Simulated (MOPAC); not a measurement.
# CH5BF3N (SMILES C[NH2+][B-](F)(F)F), step by step

We compute the energy along one coordinate (PM6-D3H4), then a transition-state search (PM6-D3H4), then vibrational wavenumbers, then a reaction path (PM6-D3H4) of CH5BF3N. 

The results are computed with MOPAC 23.2.5.

6 further runs of the same task are left out: 2 that didn't finish, 4 set aside as unsound or not needed.

### Step 1. The system as given

CH5BF3N: 11 atoms, total charge 0, spin state singlet. SMILES: `C[NH2+][B-](F)(F)F`. The shape comes from a force field and isn't a relaxed structure.

Bond lengths: C1–N2 1.477 Å, N2–B3 1.570 Å, B3–F4 1.355 Å, B3–F5 1.469 Å, B3–F6 1.472 Å, C1–H7 1.061 Å, C1–H8 1.103 Å, C1–H9 1.179 Å, N2–H10 1.059 Å, N2–H11 1.027 Å. Some angles: C1–N2–B3 114.4°, N2–B3–F4 110.0°, N2–B3–F5 107.8°, N2–B3–F6 109.0°, F4–B3–F5 109.4°, F4–B3–F6 112.1°, F5–B3–F6 108.5°, C1–N2–H10 106.3°, C1–N2–H11 107.2°, B3–N2–H10 110.0°.

### Step 2. An energy scan at PM6-D3H4 (scan count 13, scan kind torsion, scan relaxed yes, scan start 180) (run 1)

input.mop

```
GNORM=0.5 STEP=30 POINT=13 PM6-D3H4 THREADS=1 AUX(PRECISION=6)
CH5BF3N

C     0.000000  0    0.000000  0    0.000000  0   0   0   0
N     1.477335  1    0.000000  0    0.000000  0   1   0   0
B     1.569797  1  114.390440  1    0.000000  0   2   1   0
F     1.354821  1  109.965530  1  -61.488550  1   3   2   1
F     1.469390  1  109.353090  1  118.165380  1   3   4   2
F     1.472399  1  112.149600  1  120.352780  1   3   4   5
H     1.060955  1  111.894930  1  180.000000 -1   1   2   3
H     1.103088  1  111.926740  1  120.372830  1   1   7   2
H     1.179174  1  109.714020  1  118.349060  1   1   7   8
H     1.059305  1  106.266930  1  -58.460540  1   2   1   7
H     1.026671  1  110.007560  1 -115.669470  1   2  10   1
```

On the command line:

```console
$ mopac input.mop
```

input.out:

```text
MOPAC v23.2.5
PM6-D3H4 CALCULATION RESULTS
[...]
 *  GNORM      - EXIT WHEN GRADIENT NORM DROPS BELOW 0.500
[...]
          CARTESIAN COORDINATES
    NO.       ATOM           X           Y           Z
     1         C          0.0000      0.0000      0.0000
     2         N          1.4773      0.0000      0.0000
     3         B          2.1256      1.4297      0.0000
     4         F          1.7630      2.1020     -1.1190
     5         F          3.5851      1.2607      0.0151
     6         F          1.7255      2.1379      1.2273
     7         H         -0.3956     -0.9844     -0.0000
     8         H         -0.3265      0.5751     -0.8828
     9         H         -0.3864      0.5840      0.9487
    10         H          1.7741     -0.5319      0.8667
    11         H          1.7801     -0.5034     -0.8420
           Empirical Formula: C H5 N B F3  =    11 atoms
      MOLECULAR POINT GROUP   :   C1
[...]
 CYCLE:     1 TIME:   0.012 TIME LEFT:  2.00D  GRAD.:   124.795 HEAT: -280.8133
[...]
 CYCLE:    14 TIME:   0.004 TIME LEFT:  2.00D  GRAD.:     0.458 HEAT: -294.1217
[...]
 * JOB ENDED NORMALLY *
[...]
```

Run time: 0.57 s. Hardware: 1 thread of Arm Neoverse N1, shared host.

### Step 3. A transition-state search at PM6-D3H4 (run 2)

mol.mop

```
PM6-D3H4 TS SINGLET GNORM=0.1 CYCLES=150 AUX(PRECISION=6) T=10M THREADS=1
CH5BF3N ts
C[NH2+][B-](F)(F)F
C 0.000000 1 0.000000 1 0.000000 1
N 1.506180 1 0.000000 1 0.000000 1
B 2.154160 1 1.530510 1 0.000000 1
F 1.755030 1 2.187950 1 -1.118930 1
F 3.506810 1 1.373890 1 -0.000700 1
F 1.756450 1 2.184400 1 1.121860 1
H -0.382840 1 1.061840 1 0.000000 1
H -0.398100 1 -0.504200 1 0.915760 1
H -0.397790 1 -0.507530 1 -0.913700 1
H 1.855330 1 -0.489680 1 0.852230 1
H 1.854360 1 -0.489480 1 -0.853150 1
```

On the command line:

```console
$ mopac mol.mop
```

mol.out, cut to the lines that bear on the results:

```text
MOPAC v23.2.5
PM6-D3H4 CALCULATION RESULTS
[...]
 *  GNORM      - EXIT WHEN GRADIENT NORM DROPS BELOW 0.100
[...]
           Empirical Formula: C H5 N B F3  =    11 atoms
      MOLECULAR POINT GROUP   :   Cs
[...]
 CYCLE:     1 TIME:   0.082 TIME LEFT: 10.00M  GRAD.:     0.688 HEAT: -292.5835
 CYCLE:     2 TIME:   0.004 TIME LEFT: 10.00M  GRAD.:     0.011 HEAT: -292.5841
[...]
     SCF FIELD WAS ACHIEVED
[...]
          FINAL HEAT OF FORMATION =       -292.58406 KCAL/MOL =   -1224.17171 KJ/MOL
          COSMO AREA              =        118.30 SQUARE ANGSTROMS
          COSMO VOLUME            =        106.23 CUBIC ANGSTROMS
          GRADIENT NORM           =          0.01066          =       0.00321 PER ATOM
          IONIZATION POTENTIAL    =         12.656699 EV
          HOMO LUMO ENERGIES (EV) =        -12.657  0.744
          NO. OF FILLED LEVELS    =         19
          MOLECULAR WEIGHT        =         98.8624         POINT GROUP:  Cs
[...]
                             CARTESIAN COORDINATES
   1    C        0.000433532     0.001127913     0.001274717
   2    N        1.506598783    -0.000158329    -0.001329344
   3    B        2.153950680     1.530060132     0.000482260
   4    F        1.755545786     2.186111777    -1.119802909
   5    F        3.506783766     1.374518671     0.000617993
[...]
              NET ATOMIC CHARGES AND DIPOLE CONTRIBUTIONS
  ATOM NO.   TYPE          CHARGE      No. of ELECS.   s-Pop       p-Pop
    1          C          -0.394319        4.3943     1.10879     3.28552
    2          N          -0.180580        5.1806     1.46742     3.71316
    3          B           0.543397        2.4566     0.87455     1.58206
    4          F          -0.333678        7.3337     1.95301     5.38066
    5          F          -0.340949        7.3409     1.95363     5.38732
    6          F          -0.333599        7.3336     1.95301     5.38059
    7          H           0.212679        0.7873     0.78732
    8          H           0.172080        0.8279     0.82792
    9          H           0.172001        0.8280     0.82800
   10          H           0.241480        0.7585     0.75852
   11          H           0.241488        0.7585     0.75851
 DIPOLE           X         Y         Z       TOTAL
 POINT-CHG.    -3.799    -6.148    -0.005     7.227
[...]
 * JOB ENDED NORMALLY *
[...]
```

Wall time 0.12 s (1 thread of Arm Neoverse N1, shared host).

After the run. Bond lengths: C1–N2 1.506 Å, N2–B3 1.662 Å, B3–F4 1.358 Å, B3–F5 1.362 Å, B3–F6 1.358 Å, C1–H7 1.129 Å, C1–H8 1.119 Å, C1–H9 1.119 Å, N2–H10 1.043 Å, N2–H11 1.043 Å. Some angles: C1–N2–B3 112.9°, N2–B3–F4 109.3°, N2–B3–F5 106.4°, N2–B3–F6 109.3°, F4–B3–F5 110.3°, F4–B3–F6 111.2°, F5–B3–F6 110.3°, C1–N2–H10 109.5°, C1–N2–H11 109.5°, B3–N2–H10 107.6°.

### Step 4. Vibrational wavenumbers at PM6-D3H4 (run 3)

input.mop

```
FORCE PM6-D3H4 AUX(PRECISION=9) THREADS=1
job CH5BF3N

C      0.000434 +1     0.001128 +1     0.001275 +1
N      1.506599 +1    -0.000158 +1    -0.001329 +1
B      2.153951 +1     1.530060 +1     0.000482 +1
F      1.755546 +1     2.186112 +1    -1.119803 +1
F      3.506784 +1     1.374519 +1     0.000618 +1
F      1.755041 +1     2.184511 +1     1.121501 +1
H     -0.382470 +1     1.062841 +1     0.002272 +1
H     -0.396134 +1    -0.504988 +1     0.916528 +1
H     -0.399248 +1    -0.504320 +1    -0.912966 +1
H      1.856755 +1    -0.491708 +1     0.849667 +1
H      1.853679 +1    -0.487936 +1    -0.855759 +1
```

On the command line:

```console
$ mopac input.mop
```

input.out:

```text
MOPAC v23.2.5
PM6-D3H4 CALCULATION RESULTS
[...]
           Empirical Formula: C H5 N B F3  =    11 atoms
      MOLECULAR POINT GROUP   :   Cs
[...]
 DIPOLE           X         Y         Z       TOTAL
 POINT-CHG.    -3.793    -6.151     0.000     7.227
 HYBRID         0.103    -0.621    -0.000     0.629
 SUM           -3.691    -6.772     0.000     7.713
          GRADIENT NORM =   0.05488
[...]
         ENERGY IS NOT MEANINGFULL. ZERO POINT ENERGY PRINTED
[...]
 FREQUENCY          -136.94         C  1 -- H  8         +28.1% (-99.9%)      2.2%
[...]
 FREQUENCY            92.46         C  1 -- N  2         +24.9% (645.0%)      0.0%
[...]
 FREQUENCY          2640.41         C  1 -- H  9         +43.6% ( 69.0%)     98.1%
[...]
 FREQUENCY          2687.44         N  2 -- H 11         +44.1% ( 68.9%)     97.8%
[...]
 FREQUENCY          2805.45         N  2 -- H 10         +45.9% ( 65.6%)     98.6%
[...]
 FREQUENCY          2826.03         C  1 -- H  8         +33.1% ( 54.0%)     97.8%
[...]
           FORCE CONSTANT IN CARTESIAN COORDINATES (Millidynes/A)
    ATOM   CHEMICAL       X               Y               Z
   NUMBER   SYMBOL  FORCE CONSTANT  FORCE CONSTANT  FORCE CONSTANT
      1       C        7.004717        6.152023        6.557652
      2       N        8.194421        6.035229        7.050386
      3       B        7.459038        4.878627        8.423705
      4       F        1.004143        1.890639        4.403743
      5       F        6.200631        0.571658        0.485936
      6       F        0.999010        1.878599        4.420916
      7       H        1.259846        3.620047        0.608071
      8       H        1.252298        1.311058        2.927516
      9       H        1.255940        1.304385        2.930549
     10       H        1.388361        1.487538        3.173134
[...]
 * JOB ENDED NORMALLY *
[...]
```

It took 0.18 s on 1 thread of Arm Neoverse N1, shared host.

### Step 5. The intrinsic reaction coordinate at PM6-D3H4 (path step 0.1 angstrom) (run 4)

input.mop, as its differences from that of step 4:

```diff
@@ -1,3 +1,3 @@
-FORCE PM6-D3H4 AUX(PRECISION=9) THREADS=1
-job CH5BF3N
+IRC=1* CYCLES=60 X-PRIORITY=0.1 PM6-D3H4 AUX(PRECISION=6) T=10M THREADS=1
+CH5BF3N
```

On the command line:

```console
$ mopac input.mop
```

input.out:

```text
MOPAC v23.2.5
PM6-D3H4 CALCULATION RESULTS
[...]
          CARTESIAN COORDINATES
    NO.       ATOM           X           Y           Z
     1         C          0.0004      0.0011      0.0013
     2         N          1.5066     -0.0002     -0.0013
     3         B          2.1540      1.5301      0.0005
     4         F          1.7555      2.1861     -1.1198
     5         F          3.5068      1.3745      0.0006
     6         F          1.7550      2.1845      1.1215
     7         H         -0.3825      1.0628      0.0023
     8         H         -0.3961     -0.5050      0.9165
     9         H         -0.3992     -0.5043     -0.9130
    10         H          1.8568     -0.4917      0.8497
    11         H          1.8537     -0.4879     -0.8558
           Empirical Formula: C H5 N B F3  =    11 atoms
      MOLECULAR POINT GROUP   :   Cs
[...]
 DIPOLE           X         Y         Z       TOTAL
 POINT-CHG.    -3.793    -6.151     0.000     7.227
 HYBRID         0.103    -0.621    -0.000     0.629
 SUM           -3.691    -6.772     0.000     7.713
          GRADIENT NORM =   0.01254
[...]
     POINT   POTENTIAL  +  ENERGY LOST   =   TOTAL      ERROR    REF%   MOVEMENT
       1    -292.58406      0.00000       -292.58406   0.00000     1   %  0.0000
[...]
     POINT   POTENTIAL  +  ENERGY LOST   =   TOTAL      ERROR    REF%   MOVEMENT
       1    -292.58406      0.00000       -292.58406   0.00000     1   %  0.0000
[...]
 * JOB ENDED NORMALLY *
[...]
```

Run time: 5.1 s. Hardware: 1 thread of Arm Neoverse N1, shared host.

Steps, from the record of the run:

| step | energy from the first frame kept (eV) |
| --- | --- |
| 0 | 0.0000 |
| 3 | 0.0007 |
| 6 | 0.0024 |
| 9 | 0.0064 |
| 12 | 0.0124 |
| 15 | 0.0201 |
| 18 | 0.0285 |
| 21 | 0.0373 |
| 24 | 0.0456 |
| 27 | 0.0529 |
| 30 | 0.0591 |
| 33 | 0.0635 |
| 36 | 0.0660 |
| 39 | 0.0662 |
| 42 | 0.0644 |
| 45 | 0.0607 |
| 48 | 0.0549 |
| 51 | 0.0478 |
| 54 | 0.0397 |
| 57 | 0.0317 |
| 60 | 0.0225 |
| 63 | 0.0145 |
| 66 | 0.0080 |
| 69 | 0.0035 |
| 72 | 0.0011 |
| 74 | 0.0005 |

### Step 6. Outcome

```
                                    quantity                  value
          run 1, PM6-D3H4: heat of formation        -294.1 kcal/mol
              run 2, PM6-D3H4: dipole moment                 7.71 D
                run 2, PM6-D3H4: HOMO energy              -12.66 eV
                run 2, PM6-D3H4: LUMO energy                0.74 eV
              run 2, PM6-D3H4: HOMO–LUMO gap               13.40 eV
          run 2, PM6-D3H4: heat of formation        -292.6 kcal/mol
 run 3, PM6-D3H4: lowest harmonic wavenumber  137i cm⁻¹ (imaginary)
run 3, PM6-D3H4: highest harmonic wavenumber              2826 cm⁻¹
```

In words: 1 mode is imaginary (lowest 137i cm⁻¹): a first-order saddle point.
